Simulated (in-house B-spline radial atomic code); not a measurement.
**Rg⁸⁺: binding energies from hole states**

Wanted: ΔSCF binding energies of Rg⁸⁺.

Program: in-house B-spline radial atomic code version 1. Level of theory: Dirac-Hartree-Fock, average of configuration, Fermi nucleus, basis-set limit. These are calculated values, not measurements, unless marked.

## 1. The system

| Item | Value |
| --- | --- |
| element | roentgenium (Z = 111) |
| charge | +8 |
| electrons | 103 |
| configuration | [Rn] 5f14 6d3 |
| Hamiltonian | Dirac-Coulomb |
| nucleus | Fermi, rms radius 6.052 fm |

Outer shells as boxes (Hund's rule):

[Rn] 5f14 6d3
```
[Rn] core
5f [↑↓][↑↓][↑↓][↑↓][↑↓][↑↓][↑↓]
6d [↑ ][↑ ][↑ ][  ][  ]
```

The boxes draw the filling by Hund's rule, which heavy ions in jj coupling don't follow; these runs average over all states of the configuration.

The configuration is taken from the isoelectronic series, and need not be the lowest at this charge.

Settings of the run:

```ini
Z = 111
electrons = 103.0
configuration = [Rn] 5f14 6d3
hamiltonian = dirac
method = hf
spin_polarised = False
nucleus = fermi
rms_radius = 6.0522139476378785
mass_number = 282
atomic_mass = 282.169343
speed_of_light = 137.035999084
```

From the earlier run of the reference: total energy -46155.804650 hartree. Levels, eight at most:

```csv
orbital,occupation,energy (eV),<r> (bohr)
5d5/2,6,-389.63,0.6152
6s1/2,2,-255.51,0.9500
6p1/2,2,-212.73,1.005
5f5/2,6,-193.93,0.7132
5f7/2,8,-187.85,0.7294
6p3/2,4,-166.45,1.196
6d3/2,1.2,-116.00,1.414
6d5/2,1.8,-111.84,1.474
```

## 2. The 4f5/2 hole

In configurations, a minus sign after the shell means j = l − 1/2 and a plus sign j = l + 1/2; the count of electrons follows.

The settings differ from step 1 so:

```diff
@@ -1,4 +1,4 @@
 Z = 111
-electrons = 103.0
-configuration = [Rn] 5f14 6d3
+electrons = 102.0
+configuration = 1s2 2s2 2p6 3s2 3p6 3d10 4s2 4p6 4d10 4f-5 4f+8 5s2 5p6 5d10 5f14 6s2 6p6 6d3
 hamiltonian = dirac
```

The program writes no log. Results of the run, from its result record (rounded, main fields):

```text
{
  "status": "converged",
  "iterations": 10,
  "energy [hartree]": {"total": -46115.0584289, "kinetic": 65096.0510423, "nuclear": -126473.253376, "coulomb": 15915.9191154, "exact_exchange": -653.77521007},
  "breit [hartree]": {"gaunt": 85.55057, "retardation": -8.685378, "frequency_dependence": -2.454115},
  "qed [hartree]": {"uehling": -28.96744, "wichmann_kroll": 1.821159},
  "recoil [hartree]": 0.04387173,
  "orbitals [hartree, bohr; first row names the columns]": [
    ["name", "occ", "eps", "<r>"],
    ["1s1/2", 2.0, -6906.9363, 0.0099944],
    ["2s1/2", 2.0, -1410.6013, 0.040984],
    ["2p1/2", 2.0, -1371.5288, 0.031928],
    ["2p3/2", 4.0, -992.85335, 0.045103],
    ["3s1/2", 2.0, -385.596, 0.10846],
    ["3p1/2", 2.0, -366.93156, 0.10043],
    ["3p3/2", 4.0, -274.97247, 0.12381],
    ["3d3/2", 4.0, -246.20326, 0.10568],
    ["3d5/2", 6.0, -230.49715, 0.11212],
    ["4s1/2", 2.0, -115.79329, 0.23251],
    ["4p1/2", 2.0, -106.67454, 0.22817],
    ["4p3/2", 4.0, -80.251742, 0.2698],
    ["4d3/2", 4.0, -66.077755, 0.26142],
    ["4d5/2", 6.0, -61.877916, 0.27255],
    ["4f5/2", 5.0, -43.516703, 0.25334],
    ["4f7/2", 8.0, -42.31618, 0.25675],
    ["5s1/2", 2.0, -34.335071, 0.462],
    ["5p1/2", 2.0, -30.229882, 0.47012],
    ["5p3/2", 4.0, -22.691276, 0.55047],
    ["5d3/2", 4.0, -16.620283, 0.58296],
    ["5d5/2", 6.0, -15.520878, 0.60709],
    ["5f5/2", 6.0, -8.2169383, 0.69304],
    ["5f7/2", 8.0, -7.9993742, 0.70839],
    ["6s1/2", 2.0, -10.300757, 0.93493],
    ["6p1/2", 2.0, -8.6926367, 0.98544],
    ["6p3/2", 4.0, -6.9025034, 1.1664],
    ["6d3/2", 1.2, -4.9690394, 1.3592],
    ["6d5/2", 1.8, -4.7975541, 1.4145]
  ],
  "sum_r [bohr^k]": {"-1": 1140.209, "1": 42.90604, "2": 33.6437},
  "energy_minus_base [hartree]": 40.7462211
}
```

It took 1.6 s on 1 thread, shared host.

energy_minus_base is the energy less that of the reference run.

## 3. The 4f7/2 hole

Settings of the run:

```ini
Z = 111
electrons = 102.0
configuration = 1s2 2s2 2p6 3s2 3p6 3d10 4s2 4p6 4d10 4f-6 4f+7 5s2 5p6 5d10 5f14 6s2 6p6 6d3
hamiltonian = dirac
method = hf
spin_polarised = False
nucleus = fermi
rms_radius = 6.0522139476378785
mass_number = 282
atomic_mass = 282.169343
speed_of_light = 137.035999084
```

From the record:

```text
{
  "status": "converged",
  "iterations": 10,
  "energy [hartree]": {"total": -46116.2909779, "kinetic": 65099.5292716, "nuclear": -126480.186453, "coulomb": 15918.2248974, "exact_exchange": -653.858694171},
  "breit [hartree]": {"gaunt": 85.57739, "retardation": -8.685404, "frequency_dependence": -2.453366},
  "qed [hartree]": {"uehling": -28.96725, "wichmann_kroll": 1.821147},
  "recoil [hartree]": 0.04386787,
  "orbitals [hartree, bohr; first row names the columns]": [
    ["name", "occ", "eps", "<r>"],
    ["1s1/2", 2.0, -6906.8719, 0.0099944],
    ["2s1/2", 2.0, -1410.5339, 0.040984],
    ["2p1/2", 2.0, -1371.4636, 0.031928],
    ["2p3/2", 4.0, -992.78359, 0.045103],
    ["3s1/2", 2.0, -385.53941, 0.10846],
    ["3p1/2", 2.0, -366.92577, 0.10044],
    ["3p3/2", 4.0, -274.8827, 0.1238],
    ["3d3/2", 4.0, -246.26175, 0.10573],
    ["3d5/2", 6.0, -230.35836, 0.11209],
    ["4s1/2", 2.0, -115.77165, 0.23253],
    ["4p1/2", 2.0, -106.75291, 0.22818],
    ["4p3/2", 4.0, -80.196176, 0.26985],
    ["4d3/2", 4.0, -66.230866, 0.26135],
    ["4d5/2", 6.0, -61.75527, 0.27268],
    ["4f5/2", 6.0, -43.565106, 0.25162],
    ["4f7/2", 7.0, -42.247311, 0.25861],
    ["5s1/2", 2.0, -34.332186, 0.46204],
    ["5p1/2", 2.0, -30.242099, 0.47006],
    ["5p3/2", 4.0, -22.685271, 0.55057],
    ["5d3/2", 4.0, -16.633142, 0.58277],
    ["5d5/2", 6.0, -15.510974, 0.60733],
    ["5f5/2", 6.0, -8.2361821, 0.69346],
    ["5f7/2", 8.0, -7.9852882, 0.70784],
    ["6s1/2", 2.0, -10.300684, 0.93496],
    ["6p1/2", 2.0, -8.694138, 0.98533],
    ["6p3/2", 4.0, -6.9018287, 1.1665],
    ["6d3/2", 1.2, -4.9704868, 1.3588],
    ["6d5/2", 1.8, -4.7964038, 1.4148]
  ],
  "sum_r [bohr^k]": {"-1": 1140.271, "1": 42.90576, "2": 33.64777},
  "energy_minus_base [hartree]": 39.5136721
}
```

Run time: 1.6 s. Hardware: 1 thread, shared host.

## 4. The 5s hole

Settings of the run:

```ini
Z = 111
electrons = 102.0
configuration = 1s2 2s2 2p6 3s2 3p6 3d10 4s2 4p6 4d10 4f14 5s1 5p6 5d10 5f14 6s2 6p6 6d3
hamiltonian = dirac
method = hf
spin_polarised = False
nucleus = fermi
rms_radius = 6.0522139476378785
mass_number = 282
atomic_mass = 282.169343
speed_of_light = 137.035999084
```

From the record:

```text
{
  "status": "converged",
  "iterations": 10,
  "energy [hartree]": {"total": -46123.2108807, "kinetic": 65068.5991583, "nuclear": -126502.483366, "coulomb": 15965.5654795, "exact_exchange": -654.892152234},
  "breit [hartree]": {"gaunt": 85.49282, "retardation": -8.673746, "frequency_dependence": -2.45401},
  "qed [hartree]": {"uehling": -28.92232, "wichmann_kroll": 1.818584},
  "recoil [hartree]": 0.04383337,
  "orbitals [hartree, bohr; first row names the columns]": [
    ["name", "occ", "eps", "<r>"],
    ["1s1/2", 2.0, -6906.3185, 0.0099943],
    ["2s1/2", 2.0, -1409.7302, 0.040982],
    ["2p1/2", 2.0, -1370.7374, 0.031925],
    ["2p3/2", 4.0, -991.97951, 0.045098],
    ["3s1/2", 2.0, -384.54883, 0.10848],
    ["3p1/2", 2.0, -365.95643, 0.10044],
    ["3p3/2", 4.0, -273.95222, 0.12383],
    ["3d3/2", 4.0, -245.2832, 0.10573],
    ["3d5/2", 6.0, -229.46011, 0.11213],
    ["4s1/2", 2.0, -115.03394, 0.23314],
    ["4p1/2", 2.0, -106.02014, 0.22862],
    ["4p3/2", 4.0, -79.65271, 0.27039],
    ["4d3/2", 4.0, -65.614371, 0.26217],
    ["4d5/2", 6.0, -61.287323, 0.27349],
    ["4f5/2", 6.0, -42.87708, 0.25299],
    ["4f7/2", 8.0, -41.624707, 0.25825],
    ["5s1/2", 1.0, -34.2193, 0.4653],
    ["5p1/2", 2.0, -29.913122, 0.47215],
    ["5p3/2", 4.0, -22.469517, 0.55354],
    ["5d3/2", 4.0, -16.516176, 0.58594],
    ["5d5/2", 6.0, -15.418922, 0.6104],
    ["5f5/2", 6.0, -8.1820743, 0.69847],
    ["5f7/2", 8.0, -7.9482519, 0.71353],
    ["6s1/2", 2.0, -10.264531, 0.93627],
    ["6p1/2", 2.0, -8.6777756, 0.98737],
    ["6p3/2", 4.0, -6.8848547, 1.169],
    ["6d3/2", 1.2, -4.9601896, 1.362],
    ["6d5/2", 1.8, -4.7874512, 1.4178]
  ],
  "sum_r [bohr^k]": {"-1": 1140.471, "1": 42.87264, "2": 33.74345},
  "energy_minus_base [hartree]": 32.5937693
}
```

It took 1.6 s on 1 thread, shared host.

## 5. The 5p1/2 hole

Settings of the run:

```ini
Z = 111
electrons = 102.0
configuration = 1s2 2s2 2p6 3s2 3p6 3d10 4s2 4p6 4d10 4f14 5s2 5p-1 5p+4 5d10 5f14 6s2 6p6 6d3
hamiltonian = dirac
method = hf
spin_polarised = False
nucleus = fermi
rms_radius = 6.0522139476378785
mass_number = 282
atomic_mass = 282.169343
speed_of_light = 137.035999084
```

From the record:

```text
{
  "status": "converged",
  "iterations": 10,
  "energy [hartree]": {"total": -46127.2840781, "kinetic": 65074.6949291, "nuclear": -126512.972983, "coulomb": 15966.1776614, "exact_exchange": -655.183685388},
  "breit [hartree]": {"gaunt": 85.44804, "retardation": -8.672294, "frequency_dependence": -2.457549},
  "qed [hartree]": {"uehling": -28.95218, "wichmann_kroll": 1.820037},
  "recoil [hartree]": 0.04397639,
  "orbitals [hartree, bohr; first row names the columns]": [
    ["name", "occ", "eps", "<r>"],
    ["1s1/2", 2.0, -6906.4047, 0.0099942],
    ["2s1/2", 2.0, -1409.7698, 0.040981],
    ["2p1/2", 2.0, -1370.7191, 0.031926],
    ["2p3/2", 4.0, -991.99392, 0.045098],
    ["3s1/2", 2.0, -384.57184, 0.10846],
    ["3p1/2", 2.0, -365.91565, 0.10045],
    ["3p3/2", 4.0, -273.94964, 0.12383],
    ["3d3/2", 4.0, -245.2664, 0.10573],
    ["3d5/2", 6.0, -229.45368, 0.11213],
    ["4s1/2", 2.0, -115.0696, 0.23291],
    ["4p1/2", 2.0, -105.95416, 0.22886],
    ["4p3/2", 4.0, -79.656146, 0.27047],
    ["4d3/2", 4.0, -65.581715, 0.26209],
    ["4d5/2", 6.0, -61.282585, 0.27354],
    ["4f5/2", 6.0, -42.851964, 0.25295],
    ["4f7/2", 8.0, -41.614079, 0.25829],
    ["5s1/2", 2.0, -33.993415, 0.4638],
    ["5p1/2", 1.0, -30.119388, 0.47389],
    ["5p3/2", 4.0, -22.555824, 0.55283],
    ["5d3/2", 4.0, -16.421377, 0.58718],
    ["5d5/2", 6.0, -15.442458, 0.61],
    ["5f5/2", 6.0, -8.1532952, 0.69987],
    ["5f7/2", 8.0, -7.9555556, 0.71317],
    ["6s1/2", 2.0, -10.281888, 0.93687],
    ["6p1/2", 2.0, -8.658872, 0.98711],
    ["6p3/2", 4.0, -6.8916581, 1.1684],
    ["6d3/2", 1.2, -4.9534526, 1.3633],
    ["6d5/2", 1.8, -4.7893474, 1.4173]
  ],
  "sum_r [bohr^k]": {"-1": 1140.566, "1": 42.86886, "2": 33.7396},
  "energy_minus_base [hartree]": 28.5205719
}
```

Wall time 1.6 s (1 thread, shared host).

## 6. The 5p3/2 hole

Settings of the run:

```ini
Z = 111
electrons = 102.0
configuration = 1s2 2s2 2p6 3s2 3p6 3d10 4s2 4p6 4d10 4f14 5s2 5p-2 5p+3 5d10 5f14 6s2 6p6 6d3
hamiltonian = dirac
method = hf
spin_polarised = False
nucleus = fermi
rms_radius = 6.0522139476378785
mass_number = 282
atomic_mass = 282.169343
speed_of_light = 137.035999084
```

From the record:

```text
{
  "status": "converged",
  "iterations": 10,
  "energy [hartree]": {"total": -46134.6154822, "kinetic": 65108.3296907, "nuclear": -126565.714601, "coulomb": 15978.2395771, "exact_exchange": -655.470148741},
  "breit [hartree]": {"gaunt": 85.52066, "retardation": -8.673342, "frequency_dependence": -2.442457},
  "qed [hartree]": {"uehling": -28.96472, "wichmann_kroll": 1.820962},
  "recoil [hartree]": 0.04384929,
  "orbitals [hartree, bohr; first row names the columns]": [
    ["name", "occ", "eps", "<r>"],
    ["1s1/2", 2.0, -6906.0519, 0.0099943],
    ["2s1/2", 2.0, -1409.5435, 0.040982],
    ["2p1/2", 2.0, -1370.5251, 0.031926],
    ["2p3/2", 4.0, -991.7657, 0.045099],
    ["3s1/2", 2.0, -384.38244, 0.10847],
    ["3p1/2", 2.0, -365.76849, 0.10044],
    ["3p3/2", 4.0, -273.75461, 0.12384],
    ["3d3/2", 4.0, -245.09322, 0.10574],
    ["3d5/2", 6.0, -229.26682, 0.11214],
    ["4s1/2", 2.0, -114.90188, 0.23298],
    ["4p1/2", 2.0, -105.85802, 0.22865],
    ["4p3/2", 4.0, -79.483075, 0.27087],
    ["4d3/2", 4.0, -65.45651, 0.26231],
    ["4d5/2", 6.0, -61.125688, 0.27365],
    ["4f5/2", 6.0, -42.713191, 0.25315],
    ["4f7/2", 8.0, -41.457805, 0.25841],
    ["5s1/2", 2.0, -33.951398, 0.46366],
    ["5p1/2", 2.0, -29.955868, 0.47226],
    ["5p3/2", 3.0, -22.521014, 0.55589],
    ["5d3/2", 4.0, -16.478357, 0.58664],
    ["5d5/2", 6.0, -15.319578, 0.61174],
    ["5f5/2", 6.0, -8.1520453, 0.70051],
    ["5f7/2", 8.0, -7.899403, 0.71641],
    ["6s1/2", 2.0, -10.266828, 0.93829],
    ["6p1/2", 2.0, -8.6738152, 0.9883],
    ["6p3/2", 4.0, -6.8794764, 1.1678],
    ["6d3/2", 1.2, -4.9586282, 1.3627],
    ["6d5/2", 1.8, -4.7826838, 1.4191]
  ],
  "sum_r [bohr^k]": {"-1": 1141.042, "1": 42.84409, "2": 33.74394},
  "energy_minus_base [hartree]": 21.1891679
}
```

Run time: 1.6 s. Hardware: 1 thread, shared host.

## 7. The 5d3/2 hole

Settings of the run:

```ini
Z = 111
electrons = 102.0
configuration = 1s2 2s2 2p6 3s2 3p6 3d10 4s2 4p6 4d10 4f14 5s2 5p6 5d-3 5d+6 5f14 6s2 6p6 6d3
hamiltonian = dirac
method = hf
spin_polarised = False
nucleus = fermi
rms_radius = 6.0522139476378785
mass_number = 282
atomic_mass = 282.169343
speed_of_light = 137.035999084
```

From the record:

```text
{
  "status": "converged",
  "iterations": 10,
  "energy [hartree]": {"total": -46140.6131834, "kinetic": 65115.0382694, "nuclear": -126581.379422, "coulomb": 15981.7697876, "exact_exchange": -656.041818713},
  "breit [hartree]": {"gaunt": 85.54651, "retardation": -8.680475, "frequency_dependence": -2.452382},
  "qed [hartree]": {"uehling": -28.96453, "wichmann_kroll": 1.820975},
  "recoil [hartree]": 0.04387891,
  "orbitals [hartree, bohr; first row names the columns]": [
    ["name", "occ", "eps", "<r>"],
    ["1s1/2", 2.0, -6905.932, 0.0099944],
    ["2s1/2", 2.0, -1409.4926, 0.040982],
    ["2p1/2", 2.0, -1370.4413, 0.031926],
    ["2p3/2", 4.0, -991.73205, 0.045099],
    ["3s1/2", 2.0, -384.34972, 0.10846],
    ["3p1/2", 2.0, -365.72172, 0.10044],
    ["3p3/2", 4.0, -273.72863, 0.12383],
    ["3d3/2", 4.0, -245.03567, 0.10574],
    ["3d5/2", 6.0, -229.2349, 0.11213],
    ["4s1/2", 2.0, -114.87496, 0.23296],
    ["4p1/2", 2.0, -105.79719, 0.22868],
    ["4p3/2", 4.0, -79.469475, 0.2706],
    ["4d3/2", 4.0, -65.381287, 0.26263],
    ["4d5/2", 6.0, -61.094562, 0.27368],
    ["4f5/2", 6.0, -42.657541, 0.25314],
    ["4f7/2", 8.0, -41.420316, 0.25845],
    ["5s1/2", 2.0, -34.012307, 0.46402],
    ["5p1/2", 2.0, -29.83939, 0.4721],
    ["5p3/2", 4.0, -22.494381, 0.55346],
    ["5d3/2", 3.0, -16.461086, 0.58613],
    ["5d5/2", 6.0, -15.384221, 0.61131],
    ["5f5/2", 6.0, -8.0618352, 0.70343],
    ["5f7/2", 8.0, -7.9142901, 0.71609],
    ["6s1/2", 2.0, -10.267625, 0.93821],
    ["6p1/2", 2.0, -8.6547105, 0.98985],
    ["6p3/2", 4.0, -6.8860802, 1.1696],
    ["6d3/2", 1.2, -4.9473378, 1.3663],
    ["6d5/2", 1.8, -4.7847992, 1.4189]
  ],
  "sum_r [bohr^k]": {"-1": 1141.183, "1": 42.82955, "2": 33.72931},
  "energy_minus_base [hartree]": 15.1914666
}
```

Run time: 1.6 s. Hardware: 1 thread, shared host.

## 8. The 5d5/2 hole

Settings of the run:

```ini
Z = 111
electrons = 102.0
configuration = 1s2 2s2 2p6 3s2 3p6 3d10 4s2 4p6 4d10 4f14 5s2 5p6 5d-4 5d+5 5f14 6s2 6p6 6d3
hamiltonian = dirac
method = hf
spin_polarised = False
nucleus = fermi
rms_radius = 6.0522139476378785
mass_number = 282
atomic_mass = 282.169343
speed_of_light = 137.035999084
```

From the record:

```text
{
  "status": "converged",
  "iterations": 10,
  "energy [hartree]": {"total": -46141.6765633, "kinetic": 65118.2854672, "nuclear": -126588.420849, "coulomb": 15984.5878099, "exact_exchange": -656.128991101},
  "breit [hartree]": {"gaunt": 85.56035, "retardation": -8.680552, "frequency_dependence": -2.451514},
  "qed [hartree]": {"uehling": -28.96434, "wichmann_kroll": 1.820964},
  "recoil [hartree]": 0.04387397,
  "orbitals [hartree, bohr; first row names the columns]": [
    ["name", "occ", "eps", "<r>"],
    ["1s1/2", 2.0, -6905.867, 0.0099944],
    ["2s1/2", 2.0, -1409.4373, 0.040982],
    ["2p1/2", 2.0, -1370.3984, 0.031927],
    ["2p3/2", 4.0, -991.66668, 0.045099],
    ["3s1/2", 2.0, -384.30947, 0.10847],
    ["3p1/2", 2.0, -365.68725, 0.10044],
    ["3p3/2", 4.0, -273.68617, 0.12383],
    ["3d3/2", 4.0, -245.0171, 0.10574],
    ["3d5/2", 6.0, -229.18208, 0.11214],
    ["4s1/2", 2.0, -114.83958, 0.23296],
    ["4p1/2", 2.0, -105.7839, 0.22866],
    ["4p3/2", 4.0, -79.429924, 0.27062],
    ["4d3/2", 4.0, -65.382869, 0.26233],
    ["4d5/2", 6.0, -61.039548, 0.274],
    ["4f5/2", 6.0, -42.637399, 0.25319],
    ["4f7/2", 8.0, -41.378272, 0.25846],
    ["5s1/2", 2.0, -33.994555, 0.46408],
    ["5p1/2", 2.0, -29.936998, 0.47259],
    ["5p3/2", 4.0, -22.415765, 0.55358],
    ["5d3/2", 4.0, -16.463523, 0.58706],
    ["5d5/2", 5.0, -15.360236, 0.61106],
    ["5f5/2", 6.0, -8.1313034, 0.7017],
    ["5f7/2", 8.0, -7.8455628, 0.71842],
    ["6s1/2", 2.0, -10.262067, 0.93858],
    ["6p1/2", 2.0, -8.667625, 0.98892],
    ["6p3/2", 4.0, -6.8801968, 1.1705],
    ["6d3/2", 1.2, -4.956351, 1.3635],
    ["6d5/2", 1.8, -4.7773057, 1.4215]
  ],
  "sum_r [bohr^k]": {"-1": 1141.246, "1": 42.82152, "2": 33.72723},
  "energy_minus_base [hartree]": 14.1280867
}
```

It took 1.6 s on 1 thread, shared host.

## 9. Results

| hole | ΔSCF (eV) | −ε of the parent (eV) | −ε less ΔSCF (eV) |
| --- | --- | --- | --- |
| 4f5/2 | 1108.76 | 1127.85 | 19.09 |
| 4f7/2 | 1075.22 | 1093.84 | 18.62 |
| 5s | 886.92 | 895.23 | 8.31 |
| 5p1/2 | 776.08 | 784.19 | 8.10 |
| 5p3/2 | 576.59 | 582.77 | 6.18 |
| 5d3/2 | 413.38 | 419.02 | 5.64 |
| 5d5/2 | 384.44 | 389.63 | 5.18 |

Koopmans' values overshoot, as they freeze the orbitals; relaxation lowers the cost by 19.1 eV for 4f5/2 and 5.18 eV for 5d5/2. The spin-orbit splitting of the 4f hole is 33.54 eV. Two partly filled shells share a symmetry and can mix in the average, which may lower the energy, in these hole states: 5d3/2; 5d5/2. Values are for the free ion, measured from the vacuum level.
